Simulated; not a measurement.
# Ga2PN (ordered alloy on zincblende lattice): maximally localised Wannier functions

Where do the localised orbitals of Ga2PN (ordered alloy on zincblende lattice) sit, how far are they spread, and how do the settings change that? Plan: PBE, anion s p, 6×6×6; PBE, anion s p, 4×4×4; PBE, anion s p, 8×8×8; PBE, anion p, 6×6×6; PBE, all s p, disentangled, 6×6×6; PBE, cation s and anion p, disentangled, 6×6×6; r2SCAN, anion s p, 6×6×6; r2SCAN, anion p, 6×6×6; r2SCAN, all s p, disentangled, 6×6×6 (level, trial orbitals, Wannier mesh).

Program: an electronic-structure code. Level of theory: plane waves, PAW. These are calculated values, not measurements.

2 further runs of the same task are left out: 2 that didn't finish.

### Step 1. Starting point

Symmetry: R3m, No. 160, trigonal system. Conventional cell: a = 3.522 Å, b = 3.522 Å, c = 17.450 Å, α = 90.00°, β = 90.00°, γ = 120.00°. N (site symmetry 3m) is surrounded by 4 Ga at 1.95 to 2.11 Å. P (site symmetry 3m) has 4 Ga at 2.25 to 2.34 Å as nearest neighbours. Ga (site symmetry 3m) is surrounded by 3 N at 2.11 Å and 1 P at 2.34 Å. Around Ga (site symmetry 3m) lie 1 N at 1.95 Å and 3 P at 2.25 Å.

Coordinates:

```xyz
4
Lattice="1.7612 1.0168 5.8168 -1.7612 1.0168 5.8168 0.0000 -2.0337 5.8168" Properties=species:S:1:pos:R:3 pbc="T T T"
N     0.0000    0.0000    0.0124
P     0.0000    0.0000    8.7464
Ga    0.0000    0.0000   11.0877
Ga    0.0000    0.0000    1.9663
```

Cell and atoms come from an earlier r2SCAN relaxation.

### Step 2. PBE, anion s p, 6×6×6

Contents of input.yaml:

```yaml
crystal:
  lattice:
    - [1.7612221345, 1.0168420734, 5.8167776007]
    - [-1.7612221345, 1.0168420734, 5.8167776007]
    - [0.0, -2.0336841469, 5.8167776007]
  atoms:
    - { symbol: "N", position: [0.0007122857, 0.0007122857, 0.0007122857] }
    - { symbol: P, position: [0.5012177282, 0.5012177282, 0.5012177282] }
    - { symbol: Ga, position: [0.6353887919, 0.6353887919, 0.6353887919] }
    - { symbol: Ga, position: [0.1126811942, 0.1126811942, 0.1126811942] }
kpoints:
  mp_grid: { grid: [6, 6, 6] }
  band_path:
    path:
      - [[0.0, 0.0, 0.0], [-0.5, -0.5, -0.5], [-0.5, -0.1870394720983, -0.8129605279017]]
      - [[-0.1870394720983, 0.1870394720983, -0.5], [2.687231144993e-16, 9.202563219574e-17, -0.5], [0.0, 0.0, 0.0], [2.588438297281e-16, 0.3435197360491, -0.3435197360491]]
      - [[-0.3435197360491, 5.843822546387e-17, -0.6564802639509], [-0.5, 3.001768664976e-17, -0.5], [0.0, 0.0, 0.0]]
    npoints: 10
hamiltonian:
  xc: pbe
scf:
  occupations: { method: fermi_dirac, width: 0.02 }
  n_extra_bands: 6
output:
  forces: false
  stress: false
  eigenvalues: true
  wannier:
    kmesh: [6, 6, 6]
    projections:
      - { species: "N", l: s, shell: 2 }
      - { species: "N", l: p, shell: 2 }
      - { species: P, l: s, shell: 3 }
      - { species: P, l: p, shell: 3 }
    minimise: true
    write_hr: true
    conv_tol: 1.0e-08
    max_iter: 3000
```

The run is started by

```console
> dft run input.yaml --threads 4 --pin off --max-ram 3686MiB --backend cpu --events-out ev --progress --plain --runs-dir out
```

The log of the run:

```text
Warning: RAYON_NUM_THREADS=4 ignored (pool sized by the plan → 4); use --threads N
basis.fft_grid_basis auto: the FFT boxes are laid along the combinations [[1, 0, -1], [0, 1, -1], [0, 0, 1]] of the cell's own vectors, 3.522, 3.522 and 6.162 Å long. The dense box has 24×24×45 points. Along the cell's own vectors, as sized, it would have 45×45×45, 3.52 times as many. Of the 6 symmetry operations that the crystal satisfies within crystal.symmetry.tolerance (time reversal apart; of a slab, those that keep its plane) the dense box along the cell's own vectors carries 6, and the one as laid loses 4 of those. basis.fft_grid_basis: typed keeps the cell's own vectors: state it where this run's energies or levels are differenced outside the engine with another run's, or held beside a run that keeps those vectors.
scf.n_extra_bands = 6 over 18 filled bands (N_el = 36.0): the run solves 24 bands
Engine: dft, aarch64-unknown-linux-gnu
Pseudopotentials: kind: paw
Pseudopotential: N, paw, valence charge 5, recommended cutoff 420 eV (normal), N.paw
Pseudopotential: P, paw, valence charge 5, recommended cutoff 420 eV (normal), P.paw
Pseudopotential: Ga, paw, valence charge 13, recommended cutoff 420 eV (normal), Ga.paw
Functional definition: PBE
  parameter kappa = 0.804
  parameter beta = 0.06672455060314922
  exchange = pbe_x(kappa = kappa, mu = beta*pi^2/3)
  correlation = pbe_c(beta = beta)
Crystal: 4 atoms, lattice volume = 62.503 Å³
Basis set: ecut = 420 eV, 1219 PW (Γ), FFT grids on a1−a3, a2−a3, a3
Bands: 24, of which v1, the nominal top of the filled ones, is band 18 counted from 1 (17 counted from 0)
Symmetry: 6 space group operations
Space group: R3m (ITA 160), of the structure as read, at distance tolerance 4.0e-5 Å
k-points: 32 of 216 (time reversal used)
Non-local potential: N, projectors of the file, l = 0: 2, l = 1: 2, l = 2: 1
Non-local potential: P, projectors of the file, l = 0: 2, l = 1: 2, l = 2: 2
Non-local potential: Ga, projectors of the file, l = 0: 2, l = 1: 2, l = 2: 3, l = 3: 1
PAW form: soft (Blöchl's): semilocal exchange-correlation on the pseudo side does not see the compensation charge
PAW one-centre angular grid: N, 110 points (default); XC on 64 Gauss nodes
PAW one-centre angular grid: P, 110 points (default); XC on 64 Gauss nodes
PAW one-centre angular grid: Ga, 590 points (default); XC on 64 Gauss nodes
Initial density: superposition of atomic densities (neutral atoms: chi_scale 0, normalization atom), corrected by the library's trained network
Initial wavefunctions: pseudopotential atomic-orbital guess
Functional: x = pbe(κ = 0.804, μ = 0.2195149727645171), c = pbe(β = 0.06672455060314922)
SCF iter   1: F=—  HF=-8706.384109 eV  |F-HF|=—  |Δ(HF+E_count)|=         —  Δρ=2.69e-3  dr2=5.70e-3  ethr=1.77e-3  ⟨swp⟩=6.3  Hψ=3749  notcnv=0
preconditioner: auto → none  [insulator: Δε(μ)=0.046 eV  Ē_g=15.691 eV  σ=0.020 eV  W_gap=0.50  n_scr=16 (ndim 8)  ℏωp=28.2 eV  f_vac=0.006  D(μ)=0.55/eV (n_scr^D=2)  ε∞_Penn≈4.2]
SCF iter   2: F=—  HF=-8706.383637 eV  |F-HF|=—  |Δ(HF+E_count)|=   4.72e-4  Δρ=1.05e-3  dr2=9.45e-4  ethr=1.58e-5  ⟨swp⟩=3.0  Hψ=1694  notcnv=0  defer=49
SCF iter   3: F=—  HF=-8706.383596 eV  |F-HF|=—  |Δ(HF+E_count)|=   4.05e-5  Δρ=4.03e-4  dr2=2.63e-4  ethr=2.62e-6  ⟨swp⟩=2.7  Hψ=1390  notcnv=0  defer=49
SCF iter   4: F=—  HF=-8706.383547 eV  |F-HF|=—  |Δ(HF+E_count)|=   4.92e-5  Δρ=1.21e-4  dr2=5.56e-6  ethr=7.29e-7  ⟨swp⟩=2.5  Hψ=1048  notcnv=0  defer=49
SCF iter   5: F=—  HF=-8706.383548 eV  |F-HF|=—  |Δ(HF+E_count)|=   7.58e-7  Δρ=3.44e-5  dr2=4.88e-7  ethr=1.55e-8  ⟨swp⟩=3.2  Hψ=1450  notcnv=0  defer=49
SCF iter   6: F=-8706.383548 eV  HF=-8706.383548 eV  |F-HF|=6.68e-9  |Δ(HF+E_count)|=   3.38e-7  Δρ=1.07e-5  dr2=4.18e-8  ethr=2.78e-10  ⟨swp⟩=7.4  Hψ=3195  notcnv=0
SCF 1 converged in 6 iterations: F = -8706.383548 eV  dr2 = 4.18e-8
NSCF: frozen V_eff on 73 k-points
NSCF: frozen V_eff on 34 k-points
the Wannier pass solved 34 of the 216 points of its mesh, and has the states at the others by symmetry: states obtained by the crystal's operations at points that were solved too leave a residual of 2.36e-13 eV (read by the count's bands and the next), within 5.56e-6 eV
NSCF: frozen V_eff on 34 k-points
the Wannier pass solved 34 of the 216 points of its mesh, and has the states at the others by symmetry: states obtained by the crystal's operations at points that were solved too leave a residual of 2.33e-13 eV (read by the count's bands and the next), within 5.56e-6 eV
SCF converged after 6 iterations
Free energy (F): -8706.383548 eV
Harris-Foulkes:  -8706.383548 eV  (|F-HF|=6.68e-9)
Internal energy: -8706.382882 eV  (E = F + TS)
E sigma→0 (E₀):  -8706.383215 eV
Entropy (-TS):   -0.000666 eV (-0.167 meV/atom)
Fermi energy:    9.183346 eV
--- Per-component energies (eV) ---
  E_band       = -76.155503
  E_kinetic    = 431.721926
  E_local      = -4290.483552  (includes V_loc(G=0)·N_el)
  E_nonlocal   = 933.043443
  E_hartree    = 1978.643852
  E_xc         = -259.547701
  E_vxc        = -253.024935  (∫ρ·V_xc dr)
  E_paw        = -4677.588161  (= ΣΔE_a)
  E_vpaw       = -854.692890  (= ΣTr[D̂ρ^β])
  E_aug_tail   = -0.000163  (compensation charges beyond the density's cutoff)
  E_ewald      = -2822.172525
  E_smearing   = -0.000666  (= −TS)
  E_closure    = -0.000000  (closes the sum)
  Σ components = -8706.383548   (vs F -8706.383548, Δ=0.00e0)
--- Band table (eV; the first three rows and the last of 32) ---
  k-point 0: bands = ["-7.1848", "-6.2738", "-6.2738", "-6.2340", "-6.1851", "-6.1851", "-5.7708", "-5.7708", "-5.6145", "-5.6145", "-5.5789", "-3.0554", "1.2931", "6.4127", "6.4127", "7.6600", "8.1078", "9.2150", "9.2150", "13.0454", "14.1065", "14.1065", "14.4670", "15.2494"]
  k-point 1: bands = ["-7.1386", "-6.3215", "-6.2570", "-6.1957", "-6.1799", "-6.0904", "-5.8210", "-5.7519", "-5.6325", "-5.6147", "-5.3918", "-2.7727", "1.6055", "4.8701", "6.1295", "7.0137", "7.3792", "8.5398", "9.6126", "13.0251", "13.8113", "14.6398", "14.9677", "15.4908"]
  k-point 2: bands = ["-7.0886", "-6.3189", "-6.2358", "-6.2127", "-6.1560", "-5.9395", "-5.8778", "-5.7193", "-5.6609", "-5.6093", "-4.8765", "-2.0384", "1.9911", "3.6033", "4.2988", "5.6353", "6.3474", "7.5936", "10.9610", "12.2260", "12.8221", "14.2309", "15.6021", "16.6193"]
  k-point 31: bands = ["-7.1576", "-6.2716", "-6.2716", "-6.1842", "-6.1834", "-6.1834", "-5.7738", "-5.7738", "-5.6160", "-5.6160", "-5.4009", "-3.8019", "3.6606", "4.3153", "6.4588", "6.4588", "9.0360", "9.0360", "9.7943", "12.6740", "13.5399", "14.3813", "14.3813", "15.9620"]
Wannier search: line search 1 of at most 3000: gauge-dependent spread (as the search counts it) 3.2787350 Å², largest recent change 8.9e-1 Å² and fall left 1.9e-2 Å² against conv_tol 1.0e-8 Å², 0 stops escaped
```

It took 6.5 s on 4 threads of Arm Neoverse V1, shared host; peak memory 0.42 GiB.

wannier.win names the bands that the functions span: 12, combinations of 1-19 (counted from 1; 18 are filled by count, though the bands overlap). Combinations are drawn from entangled bands, so such a model needn't follow any one band.

The head of wannier.spreads.toml:

```toml
omega_i_ang2 = 14.345694718438551
omega_d_ang2 = 0.013486041203231115
omega_od_ang2 = 0.7791624986070186
omega_total_ang2 = 15.138343258248801
least_projectability = 0.34134123426736757
b_vectors_match_mmn = true
n_iter = 30
converged = true
rejected_fitted_steps = 0
```

The functions (centres in Å, on-site energies from the highest level of the last filled band):

```tsv
n	x	y	z	spread (Å²)	on-site (eV)	nearest atoms	distance (Å)
1	0.270	0.156	-0.069	1.869	-7.603	N1	0.32
2	0.000	0.000	0.338	1.903	-7.679	N1	0.33
3	-0.270	0.156	-0.069	1.869	-7.603	N1	0.32
4	0.000	-0.312	-0.069	1.869	-7.603	N1	0.32
5	-0.686	0.396	8.384	1.893	-5.556	P2	0.87
6	0.000	0.000	9.606	1.948	-5.949	P2	0.86
7	0.686	0.396	8.384	1.893	-5.556	P2	0.87
8	0.000	-0.792	8.384	1.893	-5.556	P2	0.87
```

The largest hoppings ⟨m, 0|H|n, R⟩, one of each Hermitian pair (signs follow the phases of the functions):

```tsv
m	n	R	distance (Å)	t (eV)
1	2	0 0 0	0.51	-2.884
2	3	0 0 0	0.51	2.884
2	4	0 0 0	0.51	2.884
1	3	0 0 0	0.54	2.771
3	4	0 0 0	0.54	-2.771
1	4	0 0 0	0.54	2.771
5	8	0 0 0	1.37	1.818
5	7	0 0 0	1.37	-1.818
```

Interpolated bands at the corners of the path, eV from the highest level of the last filled band:

```tsv
point	e1	e2	e3	e4	e5	e6	e7	e8
Γ	-16.02	-12.27	-7.90	-2.80	-2.80	-1.54	0.00	0.00
T	-16.36	-13.02	-5.55	-4.90	-2.76	-2.76	-0.18	-0.18
H_2	-16.23	-10.18	-7.38	-7.14	-5.21	-4.60	-3.53	-2.83
H_0	-16.23	-10.18	-7.38	-7.14	-5.21	-4.60	-3.53	-2.83
L	-16.28	-10.74	-7.37	-6.68	-4.49	-4.22	-3.80	-2.00
Γ	-16.02	-12.27	-7.90	-2.80	-2.80	-1.54	0.00	0.00
S_0	-16.26	-10.16	-7.33	-7.14	-5.35	-4.52	-3.63	-2.86
S_2	-16.26	-10.16	-7.33	-7.14	-5.35	-4.52	-3.63	-2.86
F	-16.26	-10.48	-7.90	-7.48	-4.01	-3.87	-2.16	-1.58
Γ	-16.02	-12.27	-7.90	-2.80	-2.80	-1.54	0.00	0.00
```

Along the path each interpolated band stays within 0.38, 0.01, 0.03, 0.12, 0.09, 0.13, 0.17, 0.06 eV of the nearest computed level, from the lowest band up.

### Step 3. PBE, anion s p, 4×4×4

Edit input.yaml of step 2 so:

```diff
@@ -28,3 +28,3 @@
   wannier:
-    kmesh: [6, 6, 6]
+    kmesh: [4, 4, 4]
     projections:
```

The run is started by

```console
> dft run input.yaml --threads 4 --pin off --max-ram 3686MiB --backend cpu --events-out ev --progress --plain --runs-dir out
```

The log of the run, shortened:

```text
Warning: RAYON_NUM_THREADS=4 ignored (pool sized by the plan → 4); use --threads N
[...]
scf.n_extra_bands = 6 over 18 filled bands (N_el = 36.0): the run solves 24 bands
[...]
[... 4 set-up lines as earlier in the session ...]
[...]
SCF converged after 6 iterations
Free energy (F): -8706.383548 eV
[...]
E sigma→0 (E₀):  -8706.383215 eV
Entropy (-TS):   -0.000666 eV (-0.167 meV/atom)
Fermi energy:    9.183346 eV
[...]
--- Band table (eV; the first three rows and the last of 32) ---
[... band rows left out ...]
[...]
Wannier search: line search 1 of at most 3000: gauge-dependent spread (as the search counts it) 3.1115897 Å², largest recent change 7.3e-1 Å² and fall left 4.0e-2 Å² against conv_tol 1.0e-8 Å², 0 stops escaped
```

Run time: 4.6 s. Hardware: 4 threads of Arm Neoverse V1, shared host; peak memory 0.39 GiB.

wannier.win names the bands that the functions span: combinations of 1-19 (counted from 1; 18 are filled by count, though the bands overlap). Combinations are drawn from entangled bands, so such a model needn't follow any one band.

The head of wannier.spreads.toml:

```toml
omega_i_ang2 = 13.132671679097967
omega_d_ang2 = 0.01527030433379238
omega_od_ang2 = 0.8241724415160065
omega_total_ang2 = 13.972114424947767
least_projectability = 0.35119479427459915
b_vectors_match_mmn = true
n_iter = 29
converged = true
rejected_fitted_steps = 2
```

The functions (centres in Å, on-site energies from the highest level of the last filled band):

```tsv
n	x	y	z	spread (Å²)	on-site (eV)	nearest atoms	distance (Å)
1	0.284	0.164	-0.072	1.743	-7.703	N1	0.34
2	0.000	0.000	0.335	1.792	-7.367	N1	0.32
3	-0.284	0.164	-0.072	1.743	-7.703	N1	0.34
4	0.000	-0.327	-0.072	1.743	-7.703	N1	0.34
5	-0.688	0.397	8.388	1.698	-5.543	P2	0.87
6	0.000	0.000	9.609	1.858	-5.945	P2	0.86
7	0.688	0.397	8.388	1.698	-5.543	P2	0.87
8	0.000	-0.794	8.388	1.698	-5.543	P2	0.87
```

Along the path each interpolated band stays within 0.34, 0.04, 0.07, 0.25, 0.15, 0.22, 0.34, 0.17 eV of the nearest computed level, from the lowest band up.

### Step 4. PBE, anion s p, 8×8×8

Edit input.yaml of step 3 so:

```diff
@@ -28,3 +28,3 @@
   wannier:
-    kmesh: [4, 4, 4]
+    kmesh: [8, 8, 8]
     projections:
@@ -38 +38,5 @@
     max_iter: 3000
+  write_density: true
+  write_potential: true
+  elf: true
+  volumetric_format: npy
```

The run is started by

```console
> dft run input.yaml --threads 4 --pin off --max-ram 3686MiB --backend cpu --events-out ev --progress --plain --runs-dir out
```

The log of the run, shortened:

```text
Warning: RAYON_NUM_THREADS=4 ignored (pool sized by the plan → 4); use --threads N
[...]
scf.n_extra_bands = 6 over 18 filled bands (N_el = 36.0): the run solves 24 bands
[...]
[... 4 set-up lines as earlier in the session ...]
[...]
SCF converged after 6 iterations
Free energy (F): -8706.383548 eV
[...]
E sigma→0 (E₀):  -8706.383215 eV
Entropy (-TS):   -0.000666 eV (-0.167 meV/atom)
Fermi energy:    9.183346 eV
[...]
--- Band table (eV; the first three rows and the last of 32) ---
[... band rows left out ...]
[...]
Wannier search: line search 1 of at most 3000: gauge-dependent spread (as the search counts it) 3.3321491 Å², largest recent change 9.8e-1 Å² and fall left 1.1e-2 Å² against conv_tol 1.0e-8 Å², 0 stops escaped
```

Run time: 10 s. Hardware: 4 threads of Arm Neoverse V1, shared host; peak memory 0.64 GiB.

wannier.win names the bands that the functions span: 12, combinations of 1-19 (counted from 1; 18 are filled by count, though the bands overlap). Combinations are drawn from entangled bands, so such a model needn't follow any one band.

The head of wannier.spreads.toml:

```toml
omega_i_ang2 = 14.900061008922876
omega_d_ang2 = 0.01322279728860409
omega_od_ang2 = 0.7465046018922042
omega_total_ang2 = 15.659788408103685
least_projectability = 0.342801385969309
b_vectors_match_mmn = true
n_iter = 29
converged = true
rejected_fitted_steps = 1
```

The functions (centres in Å, on-site energies from the highest level of the last filled band):

```tsv
n	x	y	z	spread (Å²)	on-site (eV)	nearest atoms	distance (Å)
1	0.266	0.154	-0.068	1.919	-7.562	N1	0.32
2	0.000	0.000	0.338	1.945	-7.802	N1	0.33
3	-0.266	0.154	-0.068	1.919	-7.562	N1	0.32
4	0.000	-0.307	-0.068	1.919	-7.562	N1	0.32
5	-0.685	0.395	8.383	1.990	-5.559	P2	0.87
6	0.000	0.000	9.604	1.985	-5.946	P2	0.86
7	0.685	0.395	8.383	1.990	-5.559	P2	0.87
8	0.000	-0.790	8.383	1.990	-5.559	P2	0.87
```

Along the path each interpolated band stays within 0.45, 0.01, 0.03, 0.08, 0.03, 0.10, 0.08, 0.02 eV of the nearest computed level, from the lowest band up.

[end of part 1 of 4]
